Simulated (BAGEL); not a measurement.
# [AlCl4]− (SMILES [Cl][Al-]([Cl])([Cl])[Cl]): RI-MP2/def2-SVP (density fitting with qzvpp-jkfit)

What is the energy change on altering one bond length of [AlCl4]− at RI-MP2/def2-SVP (density fitting with qzvpp-jkfit)? 

The results are computed with BAGEL 1.2.2.

6 further runs of the same task are left out: 6 that didn't finish.

### 1 The system as given

The species is [AlCl4]− (5 atoms), meant as a singlet with charge -1. SMILES: `[Cl][Al-]([Cl])([Cl])[Cl]`. The shape is that of a PBE0-D4/def2-TZVPD optimisation.

Bond lengths: Cl1–Al2 2.155 Å, Al2–Cl3 2.155 Å, Al2–Cl4 2.155 Å, Al2–Cl5 2.155 Å. Angles: Cl1–Al2–Cl3 109.5°, Cl1–Al2–Cl4 109.5°, Cl1–Al2–Cl5 109.5°, Cl3–Al2–Cl4 109.5°, Cl3–Al2–Cl5 109.5°, Cl4–Al2–Cl5 109.5°.

### 2 The energy at RI-MP2/def2-SVP (density fitting with qzvpp-jkfit)

The input, job.json:

```json
{ "bagel": [

{
  "title": "molecule",
  "basis": "svp",
  "df_basis": "qzvpp-jkfit",
  "angstrom": true,
  "geometry": [
    { "atom": "Cl", "xyz": [   -0.994100,   -0.096200,    1.909900 ] },
    { "atom": "Al", "xyz": [    0.000000,    0.000000,    0.000000 ] },
    { "atom": "Cl", "xyz": [    1.675400,   -1.355800,   -0.006900 ] },
    { "atom": "Cl", "xyz": [   -1.381400,   -0.557100,   -1.557800 ] },
    { "atom": "Cl", "xyz": [    0.700000,    2.009000,   -0.345200 ] }
  ]
},
{
  "title": "hf",
  "charge": -1
},
{
  "title": "mp2",
  "charge": -1,
  "ncore": 25
}

]}
```

Run with:

```
BAGEL_NUM_THREADS=1 BAGEL job.json > job.out
```

What it wrote:

```text
* using 1 threads per process

  ===============================================================
  ===============================================================

  *** Geometry ***

  { "atom" : "Cl", "xyz" : [     -1.878577,     -0.181792,      3.609188 ] },
  { "atom" : "Al", "xyz" : [      0.000000,      0.000000,      0.000000 ] },
  { "atom" : "Cl", "xyz" : [      3.166047,     -2.562091,     -0.013039 ] },
  { "atom" : "Cl", "xyz" : [     -2.610468,     -1.052766,     -2.943815 ] },
  { "atom" : "Cl", "xyz" : [      1.322808,      3.796460,     -0.652333 ] },

  Number of auxiliary basis functions:      640

  Since a DF basis is specified, we compute 2- and 3-index integrals:
    o Being stored without compression. Storage requirement is 0.041 GB

  Number of basis functions:       90
  Number of electrons      :       81

    * METHOD: MOLECULE                             0.38

  *** RHF ***

  === Nuclear Repulsion ===
   477.7563886433

      * DIIS with orbital gradients will be used.

  === RHF iteration (svp) ===
      0      -2079.59594889          0.00610547           0.19
      1      -2079.64798583          0.00234333           0.18
      2      -2079.65406875          0.00051225           0.17
      3      -2079.65438668          0.00010776           0.18
      4      -2079.65440632          0.00001254           0.17
      5      -2079.65440658          0.00000182           0.18
      6      -2079.65440659          0.00000030           0.18
      7      -2079.65440659          0.00000006           0.18
      8      -2079.65440659          0.00000003           0.18
      9      -2079.65440659          0.00000000           0.18
    * SCF iteration converged.

    * Permanent dipole moment:
           (   -0.000087,    -0.000064,    -0.000033) a.u.

    * METHOD: HF                                   2.06

  *** RHF ***

  === Nuclear Repulsion ===
   477.7563886433

      * DIIS with orbital gradients will be used.

  === RHF iteration (svp) ===
      0      -2079.65440659          0.00000000           0.18
    * SCF iteration converged.

    * Permanent dipole moment:
           (   -0.000087,    -0.000064,    -0.000033) a.u.

  === DF-MP2 calculation ===

    * freezing 25 orbitals
    * 3-index integral transformation done
    * assembly done

      MP2 correlation energy:   -0.5848493682      0.06

      MP2 total energy:       -2080.2392559534

    * METHOD: MP2                                  0.42

  ===============================================================
```

It took 3 s on 1 thread of Arm Neoverse V1, shared host; peak memory 0.18 GiB.

### 3 The distorted shape, same level

The input, input.json:

```json
{ "bagel" : [

{
  "title" : "molecule",
  "basis" : "svp",
  "df_basis" : "qzvpp-jkfit",
  "angstrom" : true,
  "geometry" : [
    { "atom" : "Cl", "xyz" : [   -3.004578,    1.530758,    1.918180 ] },
    { "atom" : "Al", "xyz" : [   -2.010478,    1.626958,    0.008280 ] },
    { "atom" : "Cl", "xyz" : [    1.675400,   -1.355800,   -0.006900 ] },
    { "atom" : "Cl", "xyz" : [   -3.391878,    1.069858,   -1.549520 ] },
    { "atom" : "Cl", "xyz" : [   -1.310478,    3.635958,   -0.336920 ] }
  ]
},
{
  "title" : "hf",
  "charge" : -1
},
{
  "title" : "mp2",
  "charge" : -1,
  "ncore" : 25
}

]}
```

Run with:

```
BAGEL_NUM_THREADS=1 BAGEL input.json > input.out
```

What it wrote:

```text
* using 1 threads per process

  ===============================================================
  ===============================================================

  *** Geometry ***

  { "atom" : "Cl", "xyz" : [     -5.677830,      2.892713,      3.624835 ] },
  { "atom" : "Al", "xyz" : [     -3.799253,      3.074505,      0.015647 ] },
  { "atom" : "Cl", "xyz" : [      3.166047,     -2.562091,     -0.013039 ] },
  { "atom" : "Cl", "xyz" : [     -6.409720,      2.021739,     -2.928168 ] },
  { "atom" : "Cl", "xyz" : [     -2.476445,      6.870965,     -0.636687 ] },

  Number of auxiliary basis functions:      640

  Since a DF basis is specified, we compute 2- and 3-index integrals:
    o Being stored without compression. Storage requirement is 0.041 GB

  Number of basis functions:       90
  Number of electrons      :       81

    * METHOD: MOLECULE                             0.37

  *** RHF ***

  === Nuclear Repulsion ===
   396.5543111015

      * DIIS with orbital gradients will be used.

  === RHF iteration (svp) ===
      0      -2079.40180173          0.00776067           0.19
      1      -2079.48953455          0.00324583           0.18
      2      -2079.50153325          0.00054759           0.18
      3      -2079.50204079          0.00014058           0.18
      4      -2079.50210353          0.00003683           0.19
      5      -2079.50211107          0.00001216           0.18
      6      -2079.50211221          0.00000340           0.18
      7      -2079.50211228          0.00000086           0.18
      8      -2079.50211228          0.00000030           0.18
      9      -2079.50211228          0.00000007           0.18
     10      -2079.50211228          0.00000002           0.18
     11      -2079.50211228          0.00000001           0.19
    * SCF iteration converged.

    * Permanent dipole moment:
           (    4.251867,    -3.440871,    -0.017545) a.u.

    * METHOD: HF                                   2.47

  *** RHF ***

  === Nuclear Repulsion ===
   396.5543111015

      * DIIS with orbital gradients will be used.

  === RHF iteration (svp) ===
      0      -2079.50211228          0.00000000           0.18
    * SCF iteration converged.

    * Permanent dipole moment:
           (    4.251866,    -3.440871,    -0.017545) a.u.

  === DF-MP2 calculation ===

    * freezing 25 orbitals
    * 3-index integral transformation done
    * assembly done

      MP2 correlation energy:   -0.5768769143      0.06

      MP2 total energy:       -2080.0789891981

    * METHOD: MP2                                  0.43

  ===============================================================
```

Wall time 3.6 s (1 thread of Arm Neoverse V1, shared host); peak memory 0.18 GiB.

### 4 Summary of results

At RI-MP2/def2-SVP (density fitting with qzvpp-jkfit), 25 core orbitals frozen:

```
                                                           quantity           value
                                          first shape: total energy  -2080.23926 Eh
          first shape: correlation energy (25 core orbitals frozen)      -584.8 mEh
                                      distorted shape: total energy  -2080.07899 Eh
      distorted shape: correlation energy (25 core orbitals frozen)      -576.9 mEh
energy change with the Al2–Cl3 bond stretched from 2.155 to 4.742 Å        4.361 eV
```

In words: With the Al2–Cl3 bond stretched from 2.155 to 4.742 Å the energy rises by 4.36 eV (101 kcal/mol). The first shape isn't relaxed at this level, so the change isn't measured from a minimum.
